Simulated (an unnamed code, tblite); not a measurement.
## A script for TePb₂Se (GFN2-xTB)

These are simulated results from tblite 0.8.0, not measurements. The cell was built from a prototype and was relaxed with r2SCAN in plane waves (unnamed code). It may be hypothetical. All runs are without spin polarisation.

The symmetry is R-3m (No. 166, trigonal); a = 4.495 Å, c = 21.997 Å in the conventional setting, 32.07 Å³ an atom. Se has 6 Pb at 3.11 Å; Te has 6 Pb at 3.25 Å; Pb has 3 Se at 3.11 Å and 3 Te at 3.25 Å.

tblite solves periodic systems at the zone centre alone, so the script builds a cluster of 3×3×1 conventional cells (108 atoms), which folds in a coarse mesh of k points.

Input script:

```python
import json
from ase import Atoms
from ase.build import make_supercell
from ase.units import Bohr, GPa, Hartree
from tblite.interface import Calculator

atoms = Atoms(['Se', 'Te', 'Pb', 'Pb'],
              cell=[[2.247363, 1.297516, 7.33219], [-2.247363, 1.297516, 7.33219], [0.0, -2.595031, 7.33219]],
              scaled_positions=[[1.0, 0.0, 0.0], [0.5, 0.5, 0.5], [0.255405, 0.255405, 0.255405], [0.744595, 0.744595, 0.744595]],
              pbc=True)
cluster = make_supercell(atoms, [[3, -3, 0], [0, 3, -3], [1, 1, 1]])
calc = Calculator('GFN2-xTB', cluster.numbers, cluster.positions / Bohr, lattice=cluster.cell[:] / Bohr, periodic=cluster.pbc)
calc.set('temperature', 0.02 / Hartree)
calc.set('max-iter', 150)
res = calc.singlepoint()
levels = res.get('orbital-energies') * Hartree
nv = round(res.get('orbital-occupations').sum() / 2)
cells = len(cluster) // len(atoms)
out = {'energy_per_cell': res.get('energy') * Hartree / cells, 'homo': levels[nv - 1], 'lumo': levels[nv],
       'stress': (-res.get('virial') * Hartree / cluster.get_volume() / GPa).tolist(), 'charges': res.get('charges')[:len(atoms)].tolist(), 'electrons': 2 * nv / cells}
json.dump(out, open('results.json', 'w'))
for key, value in out.items():
    print(key, value)
```

Command: `python run.py`.

Output:

```
------------------------------------------------------------
  cycle        total energy    energy error   density error
------------------------------------------------------------
      1     -298.9769775369  -2.9925216E+02   2.7207086E-01
      2     -294.2647931996   4.7121843E+00   1.8927548E-01
      3     -292.5715643624   1.6932288E+00   1.9390769E-01
      4     -300.8736637272  -8.3020994E+00   6.2088722E-02
      5     -300.7855326364   8.8131091E-02   4.9502036E-02
      6     -300.8894985086  -1.0396587E-01   9.4202029E-03
      7     -300.9028373825  -1.3338874E-02   1.9939814E-03
      8     -300.9025547752   2.8260733E-04   1.2079977E-03
      9     -300.9027626083  -2.0783310E-04   8.0989285E-04
     10     -300.9028459539  -8.3345568E-05   3.3867902E-04
     11     -300.9028670772  -2.1123384E-05   7.5423612E-05
     12     -300.9028671631  -8.5854197E-08   2.8026949E-05
     13     -300.9028672040  -4.0880366E-08   2.0818640E-05
     14     -300.9028672343  -3.0324713E-08   6.8205701E-06
------------------------------------------------------------

energy_per_cell -303.25866948708716
homo -8.77362329176771
lumo -6.608670824640002
stress [[-2.4235671517114143, -1.583160548732941e-05, 7.903028430262041e-07], [-1.5831605487400437e-05, -2.4235856908532076, -6.048488871330636e-08], [7.903028430389814e-07, -6.04848888719509e-08, -3.6755024212336638]]
charges [-0.7300509208626627, -0.13641159251917614, 0.4332420516902795, 0.43323700272175825]
electrons 20.0
```

The cycle table is in hartree for the whole cluster, and the lines after it are in eV (the energy for one cell). The printed stress is in GPa and positive in compression, and the pressure is its mean diagonal.

GFN2-xTB gives a gap of 2.16 eV. On the same cell, plane-wave PBE (unnamed code, 6×6×6 k points and the special points) gives a gap of 0.60 eV and r2SCAN a gap of 0.88 eV; on shared hosts these took about 11 and 23 core-seconds on the 4-atom cell. Spin-orbit coupling, left out in all these runs, can cut or reorder the gap by tenths of an eV, up to about 1 eV with Pb or Bi. xTB was fitted to molecules, so gaps, charges and pressures of solids can be far off, and the gap also depends on the size of the cluster.

The same script was run on cells scaled at fixed shape and fractional coordinates:

```csv
volume (Å³/atom),energy (meV/atom),"pressure (GPa, positive in compression)",gap (eV)
28.22,-2.0,3.40,1.94
30.15,-19.8,-0.12,2.09
32.07,0.0,-2.84,2.16
34.00,39.9,-4.09,2.19
35.92,104.8,-6.26,2.18
```

The pressure crosses zero near 30.1 Å³/atom, but the curve is too rough for a fit.

xTB was fitted mostly to molecules, and a small cluster samples few k points, so gaps, pressures and kinks along a curve can be far from a solid's.

Spin-orbit coupling is left out; in compounds of Pb, Bi, Tl or Hg it can lower a gap by up to about 1 eV, split its edges or invert the bands.
